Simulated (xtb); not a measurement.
**GFN1-xTB run of SnSi2H5Cl**


The results are computed with xtb 6.7.1 later snapshot.

## (1) Starting point

SnSi2H5Cl: 9 atoms, total charge 0, spin state singlet. The shape was relaxed beforehand at GFN2-xTB.

Bond lengths: Cl1–Si2 2.096 Å, Si2–Si3 2.358 Å, Si2–Sn4 2.623 Å, Si2–H5 1.483 Å, Si3–H6 1.464 Å, Si3–H7 1.464 Å, Si3–H8 1.468 Å, Sn4–H9 1.805 Å. Some angles: Cl1–Si2–Si3 105.2°, Cl1–Si2–Sn4 107.6°, Si3–Si2–Sn4 122.8°, Cl1–Si2–H5 99.0°, Si3–Si2–H5 105.1°, Sn4–Si2–H5 114.3°, Si2–Si3–H6 113.6°, Si2–Si3–H7 112.8°, Si2–Si3–H8 110.5°, Si2–Sn4–H9 86.7°.

## (2) The energy at GFN1-xTB

Contents of start.xyz:

```xyz
9
start
Cl    -1.356245     2.270897    -0.540262
Si    -0.754117     0.263513    -0.513151
Si     1.416181     0.282253     0.409352
Sn    -2.719347    -1.140634     0.510689
H     -0.553833     0.061633    -1.969043
H      1.863510     1.611084     0.829952
H      2.431559    -0.222193    -0.516410
H      1.474313    -0.572727     1.601340
H     -1.713522    -2.600026     0.170331
```

On the command line:

```bash
$ xtb start.xyz --scc --gfn1 > start.out
```

Log:

```text
* xtb version 6.7.1
[...]
[WARNING] Please study the warnings concerning your input carefully
-1- prog_main_parseArguments: The use of '--gfn1' is discouraged, please use '--gfn 1' next time
########################################################################
[...]
          :  # basis functions                  50          :
[...]
          :  # electrons                        24          :
[...]
          :  Hamiltonian                  GFN1-xTB          :
[...]
          :  net charge                          0          :
          :  unpaired electrons                  0          :
[...]
   *** convergence criteria satisfied after 10 iterations ***
[...]
         ::                     SUMMARY                     ::
         :::::::::::::::::::::::::::::::::::::::::::::::::::::
         :: total energy             -13.182694268322 Eh    ::
         :: gradient norm              0.026608269406 Eh/a0 ::
         :: HOMO-LUMO gap              1.389143046228 eV    ::
         ::.................................................::
         :: SCC energy               -13.233896275126 Eh    ::
         :: -> electrostatic           0.009065423830 Eh    ::
         :: repulsion energy           0.055493750265 Eh    ::
         :: dispersion energy         -0.004291743461 Eh    ::
         :: halogen bond corr.         0.000000000000 Eh    ::
         :: add. restraining           0.000000000000 Eh    ::
         :: total charge              -0.000000000000 e     ::
         :::::::::::::::::::::::::::::::::::::::::::::::::::::
[...]
        12        2.0000           -0.3835106             -10.4359 (HOMO)
        13                         -0.3324605              -9.0467 (LUMO)
[...]
     #   Z sym  total        # sym  WBO       # sym  WBO       # sym  WBO
 ---------------------------------------------------------------------------
     1  17      1.414 --     2      1.333
     2  14      4.371 --     1      1.333     3      1.002     4      0.964
                             5      0.894
     3  14      3.969 --     2      1.002     8      0.923     7      0.918
                             6      0.915     4      0.108
     4  50      2.037 --     2      0.964     9      0.918     3      0.108
     5   1      0.994 --     2      0.894
     6   1      0.985 --     3      0.915
     7   1      0.984 --     3      0.918
     8   1      0.988 --     3      0.923
     9   1      0.990 --     4      0.918
 ---------------------------------------------------------------------------
[...]
          | TOTAL ENERGY              -13.182694268322 Eh   |
          | GRADIENT NORM               0.026608269406 Eh/α |
          | HOMO-LUMO GAP               1.389143046228 eV   |
           -------------------------------------------------
[...]
```

Standard error:

```text
normal termination of xtb
```

Wall time 0.026 s (1 thread of Arm Neoverse V2, shared host).

## (3) The energy at GFN1-xTB (ddCOSMO ethanol)

Contents of struc.xyz:

```xyz
9

Cl    -1.35624     2.27090    -0.54026
Si    -0.75412     0.26351    -0.51315
Si     1.41618     0.28225     0.40935
Sn    -2.71935    -1.14063     0.51069
H     -0.55383     0.06163    -1.96904
H      1.86351     1.61108     0.82995
H      2.43156    -0.22219    -0.51641
H      1.47431    -0.57273     1.60134
H     -1.71352    -2.60003     0.17033
```

On the command line:

```bash
$ xtb struc.xyz --gfn1 --cosmo ethanol --sp > struc.out 2> xtb.err
```

Log:

```text
* xtb version 6.7.1
[...]
[WARNING] Please study the warnings concerning your input carefully
-1- prog_main_parseArguments: The use of '--gfn1' is discouraged, please use '--gfn 1' next time
########################################################################
[...]
      * Solvation model:               COSMO
        Solvent                        ethanol
[...]
        Solvent mass                       4.6070E+01 g/mol
[...]
          :  # basis functions                  50          :
[...]
          :  # electrons                        24          :
[...]
          :  Hamiltonian                  GFN1-xTB          :
[...]
          :  net charge                          0          :
          :  unpaired electrons                  0          :
[...]
   *** convergence criteria satisfied after 11 iterations ***
[...]
         ::                     SUMMARY                     ::
         :::::::::::::::::::::::::::::::::::::::::::::::::::::
         :: total energy             -13.199628027567 Eh    ::
         :: w/o Gsasa/hb/shift       -13.185692382624 Eh    ::
         :: gradient norm              0.023862830307 Eh/a0 ::
         :: HOMO-LUMO gap              1.499796603878 eV    ::
         ::.................................................::
         :: SCC energy               -13.250829912908 Eh    ::
         :: -> electrostatic           0.011844339365 Eh    ::
         :: -> Gsolv                  -0.017690240412 Eh    ::
         ::    -> Gelec               -0.003754595468 Eh    ::
         ::    -> Gsasa               -0.013935644944 Eh    ::
         ::    -> Ghb                  0.000000000000 Eh    ::
         ::    -> Gshift               0.000000000000 Eh    ::
         :: repulsion energy           0.055493629677 Eh    ::
         :: dispersion energy         -0.004291744336 Eh    ::
         :: halogen bond corr.         0.000000000000 Eh    ::
[...]
        12        2.0000           -0.3810628             -10.3692 (HOMO)
        13                         -0.3259463              -8.8695 (LUMO)
[...]
     #   Z sym  total        # sym  WBO       # sym  WBO       # sym  WBO
 ---------------------------------------------------------------------------
     1  17      1.378 --     2      1.300
     2  14      4.333 --     1      1.300     3      1.009     4      0.952
                             5      0.894
     3  14      3.980 --     2      1.009     8      0.924     7      0.919
                             6      0.917     4      0.108
     4  50      2.015 --     2      0.952     9      0.913     3      0.108
     5   1      0.993 --     2      0.894
     6   1      0.985 --     3      0.917
     7   1      0.983 --     3      0.919
     8   1      0.987 --     3      0.924
     9   1      0.988 --     4      0.913
 ---------------------------------------------------------------------------
[...]
          | TOTAL ENERGY              -13.199628027567 Eh   |
          | GRADIENT NORM               0.023862830307 Eh/α |
          | HOMO-LUMO GAP               1.499796603878 eV   |
           -------------------------------------------------
[...]
```

Standard error:

```text
normal termination of xtb
```

Run time: 0.058 s. Hardware: 1 thread of Arm Neoverse V2, shared host.

## (4) Summary of results

Level: GFN1-xTB.

```
                                        quantity          value
                         gas phase: total energy   -13.18269 Eh
                        gas phase: dipole moment         4.25 D
                          gas phase: HOMO energy      -10.44 eV
                          gas phase: LUMO energy       -9.05 eV
                        gas phase: HOMO–LUMO gap        1.39 eV
                    gas phase: dispersion energy  -11.27 kJ/mol
                  ddCOSMO, ethanol: total energy   -13.19963 Eh
                 ddCOSMO, ethanol: dipole moment         5.00 D
                   ddCOSMO, ethanol: HOMO energy      -10.37 eV
                   ddCOSMO, ethanol: LUMO energy       -8.87 eV
                 ddCOSMO, ethanol: HOMO–LUMO gap        1.50 eV
             ddCOSMO, ethanol: dispersion energy  -11.27 kJ/mol
    ddCOSMO, ethanol: solvent term in the energy   -46.4 kJ/mol
energy change from gas to solvent at fixed shape      -0.461 eV
```

The solvent model (ddCOSMO, ethanol) lowers the energy by 0.46 eV (−44.5 kJ/mol) at the same shape. Mulliken charges (gas phase) run from -0.14 on Cl1 to +0.20 on Sn4. Mulliken charges (ddCOSMO, ethanol) run from -0.17 on Cl1 to +0.25 on Sn4.
